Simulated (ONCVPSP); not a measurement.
# An ONCV potential for Cm, from input to tests

Do these settings give a usable potential? It is generated, then checked for transferability, scattering, ghosts and hardness.

Program: ONCVPSP 4.0.1.1 (patched build). Reference atom: PBEsol, scalar-relativistic, spherical and spin-unpolarised. All values are calculated.

## Step 1: Settings

Typed settings, in words:

```
element                 : curium (Cm, Z = 96)
type                    : optimised norm-conserving Vanderbilt (ONCV)
frozen core             : [Xe] 4f14 5d10
valence charge          : 18
reference configuration : 5f7 6s2 6p6 6d1 (charge +2)
partial waves           : 6s: rc 2.05 bohr, ncon 3, nbas 7, qcut 5.2 1/bohr, 2 projectors, debl 1.9 Ha; 6p: rc 2.60 bohr, ncon 4, nbas 7, qcut 6.1 1/bohr, 2 projectors, debl 3.6 Ha; 6d: rc 2.30 bohr, ncon 3, nbas 8, qcut 4 1/bohr, 2 projectors, debl 1.2 Ha; 5f: rc 1.05 bohr, ncon 4, nbas 9, qcut 9.1 1/bohr, 3 projectors, debl 1.7 Ha
local potential         : polynomial inside 0.95 bohr (lpopt 5, dvloc0 2 Ha)
core correction         : Teter function, fcfact 2.75, rcfact 1
```

## Step 2: Generation

Input file Cm.dat:

```
# ATOM AND REFERENCE CONFIGURATION
# atsym  z   nc   nv     iexc    psfile
  Cm 96.00   13    4  -116133      upf
#
#   n    l    f
    1    0    2.00
    2    0    2.00
    2    1    6.00
    3    0    2.00
    3    1    6.00
    3    2   10.00
    4    0    2.00
    4    1    6.00
    4    2   10.00
    4    3   14.00
    5    0    2.00
    5    1    6.00
    5    2   10.00
    5    3    7.00
    6    0    2.00
    6    1    6.00
    6    2    1.00
#
# PSEUDOPOTENTIAL AND OPTIMIZATION
# lmax
    3
#
#   l,   rc,      ep,       ncon, nbas, qcut
    0    2.05    0.00    3    7    5.20
    1    2.60    0.00    4    7    6.10
    2    2.30    0.00    3    8    4.00
    3    1.05    0.00    4    9    9.10
#
# LOCAL POTENTIAL
# lloc, lpopt,  rc(5),   dvloc0
    4    5    0.95    2.00
#
# VANDERBILT-KLEINMAN-BYLANDER PROJECTORs
# l, nproj, debl
    0    2    1.90
    1    2    3.60
    2    2    1.20
    3    3    1.70
#
# MODEL CORE CHARGE
# icmod, fcfact, rcfact
    3    2.75    1.00
#
# LOG DERIVATIVE ANALYSIS
# epsh1, epsh2, depsh
   -4.00    5.00    0.02
#
# OUTPUT GRID
# rlmax, drl
    6.00    0.01
#
# TEST CONFIGURATIONS
# ncnf
    4
# nvcnf
#   n    l    f
    5
    5    3    7.00
    6    0    2.00
    6    1    6.00
    6    2    1.00
    7    0    2.00
#
    5
    5    3    7.00
    6    0    2.00
    6    1    6.00
    6    2    1.00
    7    0    1.00
#
    4
    5    3    7.00
    6    0    2.00
    6    1    6.00
    6    2    0.00
#
    4
    5    3    8.00
    6    0    2.00
    6    1    6.00
    6    2    1.00
#
```

Started as:

```sh
$ oncvpsp.x < Cm.dat > Cm.out
```

What the program wrote to Cm.out (without the consistency checks and plot data):

```text
ONCVPSP  (Optimized Norm-Conservinng Vanderbilt PSeudopotential)
scalar-relativistic version 4.0.1.1, modified

#   n    l    f        energy (Ha)
    1    0    2.00    -4.7391525E+03
    2    0    2.00    -9.0133580E+02
    2    1    6.00    -7.3629419E+02
    3    0    2.00    -2.3115318E+02
    3    1    6.00    -1.8584999E+02
    3    2   10.00    -1.4933478E+02
    4    0    2.00    -6.0829453E+01
    4    1    6.00    -4.6071236E+01
    4    2   10.00    -3.2188820E+01
    4    3   14.00    -1.7795128E+01
    5    0    2.00    -1.4265492E+01
    5    1    6.00    -9.6016369E+00
    5    2   10.00    -4.9561955E+00
    5    3    7.00    -7.5972138E-01
    6    0    2.00    -2.5738448E+00
    6    1    6.00    -1.4641943E+00
    6    2    1.00    -5.3293382E-01

Reference configufation results
  iterations    23
  all-electron total energy (Ha)   -3.12175049D+04

Begin loop to  construct optimized pseudo wave functions
and semi-local pseudopoentials for all angular momenta

WARNING wellstate: moderately localized bound state found for n= 7 l=  0
WARNING scattering state with energy  0.05000000
WARNING will be used for the first projector

   Wellstate for l =  0  n =  8
     eigenvalue =   0.0500
     asymptotic potential =   0.5500
     half-point radius =  5.3111

Calculating optimized projector #   1

 for l=   0

    Fraction of norm inside rc  0.938337
    Optimizing pswf for qcut=   5.20 a_B^-1,  ecut=  13.51 Ha
    Residual kinetic energy error=  2.86D-05 Ha

    Energy error per electron        Cutoff
         Ha          eV             Ha
         0.01000     0.27211        7.72
         0.00100     0.02721       10.32
         0.00010     0.00272       12.28
         0.00001     0.00027       32.72

Calculating optimized projector #   2

 for l=   0

    Fraction of norm inside rc  0.063019
    Optimizing pswf for qcut=   5.20 a_B^-1,  ecut=  13.51 Ha
    Residual kinetic energy error=  4.38D-05 Ha

    Energy error per electron        Cutoff
         Ha          eV             Ha
         0.01000     0.27211        6.78
         0.00100     0.02721       10.29
         0.00010     0.00272       12.85
         0.00001     0.00027       26.64

WARNING wellstate: moderately localized bound state found for n= 7 l=  1
WARNING scattering state with energy  0.05000000
WARNING will be used for the first projector

   Wellstate for l =  1  n =  8
     eigenvalue =   0.0500
     asymptotic potential =   0.5500
     half-point radius =  7.2789

Calculating optimized projector #   1

 for l=   1

    Fraction of norm inside rc  0.938677
    Optimizing pswf for qcut=   6.10 a_B^-1,  ecut=  18.59 Ha
    Residual kinetic energy error=  5.07D-08 Ha

    Energy error per electron        Cutoff
         Ha          eV             Ha
         0.01000     0.27211        4.23
         0.00100     0.02721        6.63
         0.00010     0.00272       11.59
         0.00001     0.00027       13.89

Calculating optimized projector #   2

 for l=   1

    Fraction of norm inside rc  0.085180
    Optimizing pswf for qcut=   6.10 a_B^-1,  ecut=  18.59 Ha
    Residual kinetic energy error=  1.12D-07 Ha

    Energy error per electron        Cutoff
         Ha          eV             Ha
         0.01000     0.27211        3.75
         0.00100     0.02721        8.05
         0.00010     0.00272       12.42
         0.00001     0.00027       14.99

   Wellstate for l =  2  n =  8
     eigenvalue =   0.6671
     asymptotic potential =   1.1671
     half-point radius =  5.6607

Calculating optimized projector #   1

 for l=   2

    Fraction of norm inside rc  0.434431
    Optimizing pswf for qcut=   4.00 a_B^-1,  ecut=   8.01 Ha
    Residual kinetic energy error=  1.50D-05 Ha

    Energy error per electron        Cutoff
         Ha          eV             Ha
         0.01000     0.27211        4.30
         0.00100     0.02721        5.76
         0.00010     0.00272        7.02
         0.00001     0.00027        9.89

Calculating optimized projector #   2

 for l=   2

    Fraction of norm inside rc  0.100687
    Optimizing pswf for qcut=   4.00 a_B^-1,  ecut=   8.01 Ha
    Residual kinetic energy error=  4.44D-05 Ha

    Energy error per electron        Cutoff
         Ha          eV             Ha
         0.01000     0.27211        4.63
         0.00100     0.02721        6.21
         0.00010     0.00272        7.52
         0.00001     0.00027       16.72

   Wellstate for l =  3  n =  6
     eigenvalue =   0.9403
     asymptotic potential =   1.4403
     half-point radius =  2.5657

   Wellstate for l =  3  n =  7
     eigenvalue =   2.6403
     asymptotic potential =   3.1403
     half-point radius =  2.7921

Calculating optimized projector #   1

 for l=   3

    Fraction of norm inside rc  0.448386
    Optimizing pswf for qcut=   9.08 a_B^-1,  ecut=  41.25 Ha
    Residual kinetic energy error=  5.82D-02 Ha

    Energy error per electron        Cutoff
         Ha          eV             Ha
         0.01000     0.27211      108.43
         0.00100     0.02721      297.27
         0.00010     0.00272      336.58
         0.00001     0.00027      488.40

Calculating optimized projector #   2

 for l=   3

    Fraction of norm inside rc  0.081762
    Optimizing pswf for qcut=   9.08 a_B^-1,  ecut=  41.25 Ha
    Residual kinetic energy error=  1.90D-02 Ha

    Energy error per electron        Cutoff
         Ha          eV             Ha
         0.01000     0.27211       44.87
         0.00100     0.02721      117.90
         0.00010     0.00272      372.57
         0.00001     0.00027      424.24

Calculating optimized projector #   3

 for l=   3

    Fraction of norm inside rc  0.046357
    Optimizing pswf for qcut=   9.08 a_B^-1,  ecut=  41.25 Ha
    Residual kinetic energy error=  2.09D-02 Ha

    Energy error per electron        Cutoff
         Ha          eV             Ha
         0.01000     0.27211       45.58
         0.00100     0.02721       80.24
         0.00010     0.00272      337.94
         0.00001     0.00027      466.70

Construct Vanderbilt / Kleinmman-Bylander projectors

B matrix Hermiticity error, ll=   0
   1   2   -2.9113E-04

  Orthonormal projector coefficients  1.9254E+01  1.5631E+00

B matrix Hermiticity error, ll=   1
   1   2   -1.2166E-04

  Orthonormal projector coefficients  1.2582E+01  8.0808E-01

B matrix Hermiticity error, ll=   2
   1   2   -7.7380E-05

  Orthonormal projector coefficients  7.5876E+00  4.8756E-01

B matrix Hermiticity error, ll=   3
   1   2    3.6369E-04
   1   3   -6.0493E-04
   2   3    1.4670E-04

  Orthonormal projector coefficients -3.0837E+02 -7.2348E+01 -1.2836E+01

Model core correction analysis
  based on d2Exc/dn_idn_j

d2excae - all-electron derivatives

   -1.565235D-02   -1.521933D-02   -1.155618D-02   -5.651095D-03
   -1.521915D-02   -2.143297D-02   -1.723813D-02   -6.414466D-03
   -1.155598D-02   -1.723808D-02   -1.947069D-02   -1.307718D-02
   -5.650668D-03   -6.413945D-03   -1.307612D-02   -2.508597D-02

d2excps - pseudofunction derivatives with no core correction

   -3.000391D-02   -2.501811D-02   -1.711876D-02   -6.678693D-03
   -2.501791D-02   -2.654357D-02   -1.916212D-02   -7.272540D-03
   -1.711886D-02   -1.916206D-02   -1.992384D-02   -1.336578D-02
   -6.678299D-03   -7.272042D-03   -1.336467D-02   -2.518698D-02

rms 2nd derivative error    5.575477E-03

rmatch, rhocmatch    1.0514    9.9254

Teter function model core charge with specified parameters

d2excps - pseudofunction derivatives with core correction

   -2.631534D-02   -2.270320D-02   -1.622754D-02   -6.596074D-03
   -2.270323D-02   -2.313602D-02   -1.850509D-02   -7.238574D-03
   -1.622751D-02   -1.850509D-02   -1.973977D-02   -1.336366D-02
   -6.595666D-03   -7.238075D-03   -1.336256D-02   -2.519207D-02

rms 2nd derivative error    4.174826E-03

Pseudoatom total energy  -95.932631

Diagnostic tests using Vanderbilt-Kleinman-Bylander pseudopotentials
  1 or more projectors used as specified by nproj input data

   l    rcore       rmatch      e in        delta e   norm test  slope test

   0   2.0547039   2.1170891  -2.5738448   0.0000240   1.0002012   1.0002052
   0   2.0547039   2.1170891   0.0500000   0.0000689   1.0002359   1.0002359

   1   2.6101681   2.6894184  -1.4641943   0.0000002   1.0001164   1.0001170
   1   2.6101681   2.6894184   0.0500000   0.0000086   1.0001462   1.0001462

   2   2.3020295   2.3719241  -0.5329338   0.0000139   1.0000321   1.0002133
   2   2.3020295   2.3719241   0.6670662   0.0000048   1.0001385   1.0001385

   3   1.0514180   1.0833413  -0.7597214   0.0001033   1.0002566   1.0001052
   3   1.0514180   1.0833413   0.9402786  -0.0000156   1.0006316   1.0006316
   3   1.0514180   1.0833413   2.6402786  -0.0000902   1.0007980   1.0007980

 Testing for bound ghosts
   n   l    E NL Schr. Eq   E Basis Diag.   E Cutoff

       0                      -13.229088     45.12  WARNING - GHOST(-)
   1   0       -2.573821       -2.573839     45.12

       1                       -5.923134     32.95  WARNING - GHOST(-)
   2   1       -1.464194       -1.464178     32.95

   3   2       -0.532920       -0.531327     64.84

       3                      -49.760474    551.67  WARNING - GHOST(-)
   4   3       -0.759618       -0.739983    551.67

 Testing for highly-localized positive-energy ghosts
       l    <radius>/rc     E Basis Diag.   E Cutoff

       2        0.262118        0.013831     64.84  WARNING - GHOST(+)

Test configuration 0

   n   l     f        eae           eps        diff
   1   0  2.0000-4739.15247856
   2   0  2.0000 -901.33580099
   2   1  6.0000 -736.29419007
   3   0  2.0000 -231.15318463
   3   1  6.0000 -185.84998750
   3   2 10.0000 -149.33477541
   4   0  2.0000  -60.82945318
   4   1  6.0000  -46.07123568
   4   2 10.0000  -32.18882011
   4   3 14.0000  -17.79512761
   5   0  2.0000  -14.26549232
   5   1  6.0000   -9.60163690
   5   2 10.0000   -4.95619547
   5   3  7.0000   -0.75972138   -0.75961809    1.03D-04
   6   0  2.0000   -2.57384479   -2.57382082    2.40D-05
   6   1  6.0000   -1.46419433   -1.46419410    2.33D-07
   6   2  1.0000   -0.53293382   -0.53291992    1.39D-05

    Total energies and differences
      AE_ref= -3.12175049D+04  AE_tst= -3.12175049D+04  dif=  0.00D+00
      PS_ref= -9.59326308D+01  PS_tst= -9.59326308D+01  dif= -2.56D-13
      PSP excitation error=  2.56D-13

Test configuration 1

   n   l     f        eae           eps        diff
   1   0  2.0000-4738.63887211
   2   0  2.0000 -900.82468388
   2   1  6.0000 -735.78305226
   3   0  2.0000 -230.64311830
   3   1  6.0000 -185.33992419
   3   2 10.0000 -148.82475548
   4   0  2.0000  -60.31917349
   4   1  6.0000  -45.56095075
   4   2 10.0000  -31.67857939
   4   3 14.0000  -17.28499420
   5   0  2.0000  -13.75540701
   5   1  6.0000   -9.09144653
   5   2 10.0000   -4.44587573
   5   3  7.0000   -0.25019094   -0.24904037    1.15D-03
   6   0  2.0000   -2.06200765   -2.06140238    6.05D-04
   6   1  6.0000   -0.95460792   -0.95496700   -3.59D-04
   6   2  1.0000   -0.07467293   -0.07485412   -1.81D-04
   7   0  2.0000   -0.16750580   -0.16747567    3.01D-05

    Total energies and differences
      AE_ref= -3.12175049D+04  AE_tst= -3.12182394D+04  dif= -7.34D-01
      PS_ref= -9.59326308D+01  PS_tst= -9.66675354D+01  dif= -7.35D-01
      PSP excitation error=  4.47D-04

Test configuration 2

   n   l     f        eae           eps        diff
   1   0  2.0000-4738.87672024
   2   0  2.0000 -901.06152345
   2   1  6.0000 -736.01989973
   3   0  2.0000 -230.87962142
   3   1  6.0000 -185.57642766
   3   2 10.0000 -149.06123075
   4   0  2.0000  -60.55577193
   4   1  6.0000  -45.79755183
   4   2 10.0000  -31.91516258
   4   3 14.0000  -17.52154223
   5   0  2.0000  -13.99195052
   5   1  6.0000   -9.32802733
   5   2 10.0000   -4.68248798
   5   3  7.0000   -0.48667516   -0.48598852    6.87D-04
   6   0  2.0000   -2.29928452   -2.29896742    3.17D-04
   6   1  6.0000   -1.19158165   -1.19180760   -2.26D-04
   6   2  1.0000   -0.28912143   -0.28924689   -1.25D-04
   7   0  1.0000   -0.36441904   -0.36443459   -1.55D-05

    Total energies and differences
      AE_ref= -3.12175049D+04  AE_tst= -3.12179756D+04  dif= -4.71D-01
      PS_ref= -9.59326308D+01  PS_tst= -9.64035724D+01  dif= -4.71D-01
      PSP excitation error=  2.97D-04

Test configuration 3

   n   l     f        eae           eps        diff
   1   0  2.0000-4739.52633750
   2   0  2.0000 -901.71040413
   2   1  6.0000 -736.66883452
   3   0  2.0000 -231.52528619
   3   1  6.0000 -186.22204919
   3   2 10.0000 -149.70717133
   4   0  2.0000  -61.20127716
   4   1  6.0000  -46.44306334
   4   2 10.0000  -32.56066902
   4   3 14.0000  -18.16674122
   5   0  2.0000  -14.63687874
   5   1  6.0000   -9.97328576
   5   2 10.0000   -5.32866134
   5   3  7.0000   -1.12939566   -1.12770667    1.69D-03
   6   0  2.0000   -2.94699532   -2.94522525    1.77D-03
   6   1  6.0000   -1.82699179   -1.82706116   -6.94D-05

    Total energies and differences
      AE_ref= -3.12175049D+04  AE_tst= -3.12168175D+04  dif=  6.87D-01
      PS_ref= -9.59326308D+01  PS_tst= -9.52446314D+01  dif=  6.88D-01
      PSP excitation error= -5.89D-04

Test configuration 4

   n   l     f        eae           eps        diff
   1   0  2.0000-4738.66900112
   2   0  2.0000 -900.84437514
   2   1  6.0000 -735.80323720
   3   0  2.0000 -230.65244210
   3   1  6.0000 -185.34923965
   3   2 10.0000 -148.83442522
   4   0  2.0000  -60.33002481
   4   1  6.0000  -45.57212889
   4   2 10.0000  -31.68971918
   4   3 14.0000  -17.29503300
   5   0  2.0000  -13.76836137
   5   1  6.0000   -9.10762089
   5   2 10.0000   -4.46900032
   5   3  8.0000   -0.31071927   -0.31100576   -2.86D-04
   6   0  2.0000   -2.13388190   -2.12948699    4.39D-03
   6   1  6.0000   -1.05779362   -1.05599839    1.80D-03
   6   2  1.0000   -0.21945145   -0.22002906   -5.78D-04

    Total energies and differences
      AE_ref= -3.12175049D+04  AE_tst= -3.12180340D+04  dif= -5.29D-01
      PS_ref= -9.59326308D+01  PS_tst= -9.64602514D+01  dif= -5.28D-01
      PSP excitation error= -1.49D-03
```

Wall time 6.2 s (1 thread of Intel Xeon 6975P-C, shared host).

The projector energies used in the s channel were -2.574, 0.050 Ha; the program set a typed value aside. The projector energies used in the p channel were -1.464, 0.050 Ha; the program set a typed value aside.

All-electron and pseudo partial waves u(r) = r·R(r), from the program's wave files:

```tsv
r (bohr)	6d AE	6d PS
0.130	-0.0510	0.0009
0.260	0.1988	0.0072
0.390	-0.0087	0.0227
0.520	-0.2425	0.0499
0.650	-0.3088	0.0900
0.780	-0.2331	0.1429
0.910	-0.0854	0.2069
1.040	0.0815	0.2790
1.170	0.2385	0.3553
1.300	0.3726	0.4311
1.430	0.4801	0.5021
1.560	0.5617	0.5642
1.690	0.6202	0.6148
1.820	0.6589	0.6526
1.950	0.6813	0.6771
2.080	0.6902	0.6887
2.210	0.6885	0.6883
2.340	0.6784	0.6784
2.470	0.6618	0.6618
2.600	0.6403	0.6403
2.730	0.6154	0.6154
2.860	0.5880	0.5880
2.990	0.5590	0.5590
3.120	0.5293	0.5293
3.250	0.4992	0.4992
3.380	0.4693	0.4693
```

Densities times 4π (e/bohr³); a dash where the program caps the true core:

```tsv
r (bohr)	pseudo valence	true core	model core
0.130	1.503	–	26
0.390	4.362	–	17.56
0.650	13.93	–	7.755
0.910	12.48	24.16	2.059
1.170	8.014	4.54	0.267
1.430	4.898	0.779	0.007554
1.690	2.796	0.1321	0.000477
1.950	1.484	0.0226	0.0001302
2.210	0.7504	0.003914	1.723e-05
2.470	0.3733	0.0006857	9.11e-06
2.730	0.1878	0.0001213	1.501e-06
2.990	0.09688	2.165e-05	1.187e-06
3.250	0.05163	3.876e-06	0
```

## Step 3: The configuration tests of the same run

The tests as a table, with energies relative to 5f7 6s2 6p6 6d1.

```tsv
valence configuration	charge	ΔE all-electron (eV)	error AE − PS (meV)
5f7 6s2 6p6 6d1 7s2	0	-19.986	+12
5f7 6s2 6p6 6d1 7s1	+1	-12.807	+8.1
5f7 6s2 6p6 6d0	+3	18.705	-16
5f8 6s2 6p6 6d1	+1	-14.398	-41
```

## Step 4: Logarithmic derivatives

Taken from the files of the generation run. The phase is arctan(r·R′/R) of the radial function R, unwrapped, with energies in Ha. A pole is an energy at which the radial function vanishes at the test radius. The pseudo phase is shifted by a multiple of π to meet the all-electron one at the reference energy. Levels narrower than the energy grid can be missing from the poles. The last column is the largest difference on the grid between −0.5 and +0.5 Ha.

| channel | radius (bohr) | reference (Ha) | poles AE | poles PS | window around the reference with phases within 0.05 rad (Ha) | largest difference near zero (rad) |
| --- | --- | --- | --- | --- | --- | --- |
| s | 2.08 | -2.57 | -2.21, 4.41 | -2.21, 3.77 | below 4.0 | 0.000 |
| p | 2.64 | -1.46 | -1.26, 2.55 | -1.26, 2.52 | below 3.9 | 0.000 |
| d | 2.33 | -0.53 | 0.70 | 0.00, 0.70 | below 0.0 | 3.141 |
| f | 1.06 | -0.76 | 3.95 | 3.95 | the whole range | 0.000 |

Phases (rad) along the scan:

```tsv
E (Ha)	d AE	d PS	f AE	f PS
-3.98	1.365	1.363	0.745	0.745
-3.50	1.342	1.341	0.586	0.586
-3.02	1.310	1.310	0.363	0.363
-2.54	1.264	1.263	0.069	0.069
-2.06	1.186	1.185	-0.270	-0.270
-1.58	1.023	1.022	-0.587	-0.587
-1.10	0.519	0.518	-0.836	-0.836
-0.62	-0.772	-0.772	-1.018	-1.018
-0.14	-1.312	-1.312	-1.149	-1.149
0.34	-1.492	-4.634	-1.246	-1.246
0.82	-1.594	-4.735	-1.321	-1.321
1.30	-1.678	-4.819	-1.379	-1.379
1.78	-1.782	-4.923	-1.426	-1.426
2.26	-1.981	-5.120	-1.466	-1.466
2.74	-2.700	-5.836	-1.500	-1.500
3.22	-4.049	-7.197	-1.530	-1.530
3.70	-4.411	-7.560	-1.558	-1.558
4.18	-4.537	-7.686	-1.583	-1.583
4.66	-4.603	-7.753	-1.607	-1.607
```

## Step 5: Convergence and ghost test

From the same output: the cutoffs (Ha) at which the residual kinetic energy of the hardest occupied pseudo-wave falls to 1 and 0.1 mHa per electron are 297 Ha and 337 Ha.

The program's own ghost test: GHOST(-) flagged for s at -360.0 eV, p at -161.2 eV, f at -1354.1 eV; GHOST(+) flagged for d at 0.38 eV.

Cutoff (Ha) at which the first wave of each channel reaches a given error (Ha per electron):

```tsv
error	s	p	d	f
1.0e-02	7.7	4.2	4.3	108.4
3.2e-03	9.1	5.1	5.0	258.2
1.0e-03	10.3	6.6	5.8	297.3
3.2e-04	11.3	10.2	6.4	316.7
1.0e-04	12.3	11.6	7.0	336.6
3.2e-05	14.4	12.9	7.6	402.6
1.0e-05	32.7	13.9	9.9	488.4
```

## Step 6: Outcome

| quantity | value |
| --- | --- |
| cutoffs for 1 and 0.1 mHa per electron, occupied waves | 297 Ha and 337 Ha |
| bound ghosts | s at -359.98 eV, p at -161.18 eV, f at -1354.05 eV |
| GHOST(+) flags | d at 0 eV |
| largest test error (AE − PS) | -41 meV, for 5f8 6s2 6p6 6d1 |
| largest phase difference near zero energy, channels read | 3.141 rad |
| rms error of d²Exc/dn², without and with the model core | 5.58 and 4.17 mHa |
| projector energies reset by the program | s: -2.574, 0.050 Ha; p: -1.464, 0.050 Ha |

It has a bound ghost (s, p, f), a state that the atom doesn't have, and that rules the file out. By total energies transferability is fair: the largest error is 41 meV on 14.4 eV, for 5f8 6s2 6p6 6d1. The potential is very hard: the looser tolerance needs 297 Ha. At the looser tolerance the 5f wave is the slowest; 6s needs 10 Ha. Near zero energy the largest phase difference among the channels read is 3.14 rad, in the d channel. A step near π is an extra or missing state, not a misfit of shape. The pseudo curves have a pole with no partner nearby in the atom's: d at 0.00 Ha. At positive energy that is a spurious or a displaced resonance. The program also flags highly localised states, GHOST(+) (d).
